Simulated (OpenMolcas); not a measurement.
# Cr²⁺ among point charges: CASSCF and CASPT2 levels and susceptibility, part 2 of 2

How does a field of 6 point charges split the states of Cr²⁺, and what χT follows?

OpenMolcas 26.06; ANO-RCC-VTZP, DKH2, active space 4 electrons in 5 orbitals (3d), orbitals: per spin and parity. Surroundings: 6 point charges of -1.1 e arranged as an octahedron (Oh), 2.02 Å from the ion.

## 7. CASPT2: IPEA 0.25, imaginary shift 0.1 (closed shells correlated: 3s 3p)

Input file a.inp:

```
>>> COPY JOB001 $Project.JobIph
&CASPT2
Multistate=5 1 2 3 4 5
NoMult
Frozen=2 3
IPEA=0.25
Imaginary=0.1
MaxIter=60
WThr=0.0 0.3 0.05
PrWF=0.5
NoMix
>>> COPY JOB002 $Project.JobIph
&CASPT2
Multistate=45 1 2 3 4 5 6 7 8 9 10 11 12 13 14 15 16 17 18 19 20 21 22
23 24 25 26 27 28 29 30 31 32 33 34 35 36 37 38 39 40 41 42 43 44 45
NoMult
Frozen=2 3
IPEA=0.25
Imaginary=0.1
MaxIter=60
WThr=0.0 0.3 0.05
PrWF=0.5
NoMix
>>> COPY JOB003 $Project.JobIph
&CASPT2
Multistate=50 1 2 3 4 5 6 7 8 9 10 11 12 13 14 15 16 17 18 19 20 21 22
23 24 25 26 27 28 29 30 31 32 33 34 35 36 37 38 39 40 41 42 43 44 45 46
47 48 49 50
NoMult
Frozen=2 3
IPEA=0.25
Imaginary=0.1
MaxIter=60
WThr=0.0 0.3 0.05
PrWF=0.5
NoMix
```

Log (excerpt; [...] marks lines left out):

```text
[...]
      Active orbitals                            5   0
[...]
      E2 (Variational):          -0.3851040948
      Total energy:           -1052.7265902936
[...]
::    CASPT2 Root  1     Total energy:  -1052.72659029
::    CASPT2 Root  2     Total energy:  -1052.72653256
[...]
::    CASPT2 Root 27     Total energy:  -1052.56159014
::    CASPT2 Root 28     Total energy:  -1052.56130593
::    CASPT2 Root 29     Total energy:  -1052.55004914
::    CASPT2 Root 30     Total energy:  -1052.55001354
```

This run took 14 s in all on 1 thread of Arm Neoverse V1, shared host.

SS-CASPT2: lowest energy less the reference's lowest, -0.3851 hartree; reference weights 0.920 to 0.947.

States without spin-orbit coupling:

```
state  degeneracy  E (cm-1)  free-ion L (%)
   5E           2         0         D (100)
  5T2           3      3767         D (100)
  3T1           3     15635          H (70)
  3T1           3     16965          H (47)
   3E           2     17337          H (98)
  3T2           3     17830          H (66)
  3A2           1     18527         F (100)
  3A1           1     20083         G (100)
  3T1           3     21187          H (61)
  3T2           3     21797          F (57)
   3E           2     22263          G (96)
  3T1           3     23498          G (69)
  1T2           3     23742          I (57)
   1E           2     23901          I (87)
  1A1           1     24766          I (49)
  1T2           3     25280          I (55)
  1A2           1     25604          I (99)
  3T2           3     25995          G (86)
  1T1           3     26135          I (59)
  3T1           3     26573          F (46)
   3E           2     26849          D (96)
  3T2           3     28436          D (97)
   1E           2     28955          G (90)
  1T2           3     29960          I (85)
```

With spin-orbit coupling:

```json
{"E (cm-1)": "0", "Degeneracy": "1", "Label": "A1", "2S+1": "5"}
{"E (cm-1)": "9", "Degeneracy": "3", "Label": "T1", "2S+1": "5"}
{"E (cm-1)": "18", "Degeneracy": "2", "Label": "E", "2S+1": "5"}
{"E (cm-1)": "26", "Degeneracy": "3", "Label": "T2", "2S+1": "5"}
{"E (cm-1)": "34", "Degeneracy": "1", "Label": "A2", "2S+1": "5"}
{"E (cm-1)": "3680", "Degeneracy": "3", "Label": "T2", "2S+1": "5"}
{"E (cm-1)": "3690", "Degeneracy": "3", "Label": "T1", "2S+1": "5"}
{"E (cm-1)": "3700", "Degeneracy": "1", "Label": "A1", "2S+1": "5"}
{"E (cm-1)": "3860", "Degeneracy": "3", "Label": "T1", "2S+1": "5"}
{"E (cm-1)": "3870", "Degeneracy": "2", "Label": "E", "2S+1": "5"}
{"E (cm-1)": "3980", "Degeneracy": "3", "Label": "T2", "2S+1": "5"}
{"E (cm-1)": "15570", "Degeneracy": "1", "Label": "A1", "2S+1": "3"}
{"E (cm-1)": "15640", "Degeneracy": "3", "Label": "T1", "2S+1": "3"}
{"E (cm-1)": "15650", "Degeneracy": "3", "Label": "T2", "2S+1": "3"}
{"E (cm-1)": "15660", "Degeneracy": "2", "Label": "E", "2S+1": "3"}
{"E (cm-1)": "16620", "Degeneracy": "1", "Label": "A1", "2S+1": "3"}
{"E (cm-1)": "16800", "Degeneracy": "3", "Label": "T1", "2S+1": "3"}
{"E (cm-1)": "17220", "Degeneracy": "3", "Label": "T2", "2S+1": "3"}
{"E (cm-1)": "17220", "Degeneracy": "2", "Label": "E", "2S+1": "3"}
{"E (cm-1)": "17360", "Degeneracy": "3", "Label": "T1", "2S+1": "3"}
{"E (cm-1)": "17360", "Degeneracy": "3", "Label": "T2", "2S+1": "3"}
{"E (cm-1)": "17780", "Degeneracy": "2", "Label": "E", "2S+1": "3"}
{"E (cm-1)": "17810", "Degeneracy": "3", "Label": "T1", "2S+1": "3"}
{"E (cm-1)": "17910", "Degeneracy": "3", "Label": "T2", "2S+1": "3"}
```

Powder χT (cm³ K/mol): 0.79 at 2 K, 1.72 at 5 K, 2.32 at 10 K, 2.63 at 20 K, 2.77 at 50 K, 2.82 at 100 K, 2.84 at 150 K, 2.86 at 200 K, 2.87 at 250 K, 2.89 at 300 K.

## 8. The methods side by side

A. CASSCF
B. SS-CASPT2, IPEA 0.25, imaginary shift 0.1 (closed shells correlated: 3s 3p)

```
method  ground state  first state of that spin (cm-1)  first gap with spin-orbit (cm-1)  χT at 300 K
     A            5E                         5T2 3313                               9.7         2.87
     B            5E                         5T2 3767                               9.2         2.89
```

## 9. Summary of results

The summary covers parts 1 to 2.

| quantity | value |
| --- | --- |
| method | SS-CASPT2, IPEA 0.25, imaginary shift 0.1 (closed shells correlated: 3s 3p) |
| spin-free ground state | 5E, 2-fold in its orbital part |
| first state of the same spin within the active space | 5T2 at 3770 cm⁻¹ |
| lowest level | 1-fold A1 |
| next level | 9.2 cm⁻¹ |
| χT at 300 K | 2.89 cm³ K/mol |
| effective moment at 300 K | 4.81 μB |

Cost by method:

```
                                              method  time of its own steps  time with the reference
                                           A. CASSCF                   24 s                     24 s
B. SS-CASPT2, IPEA 0.25, imaginary shift 0.1, +3s 3p                   14 s                     37 s
```

Times are of one thread on a shared host.

What this shows: The spin-free ground state (5E) comes to 100 % from free-ion D terms and keeps the highest spin of the shell. χT at 300 K is 2.89, against 3.01 cm³ K/mol for the spin alone; near agreement at one temperature doesn't show that the orbital moment is quenched. An active space of the d shell alone favours high spin; real ions in strong fields can be low spin. CASPT2 does not keep the components of a term degenerate, and the means are used. An orbital doublet at a regular site is open to a Jahn-Teller distortion, which this geometry leaves out. The field of point charges can differ much from that of real complexes. With metal d orbitals alone active, the gaps between spin states are rough; where two lie within a few thousand cm-1, their order is open. This is an electrostatic model: the charges have no orbitals.
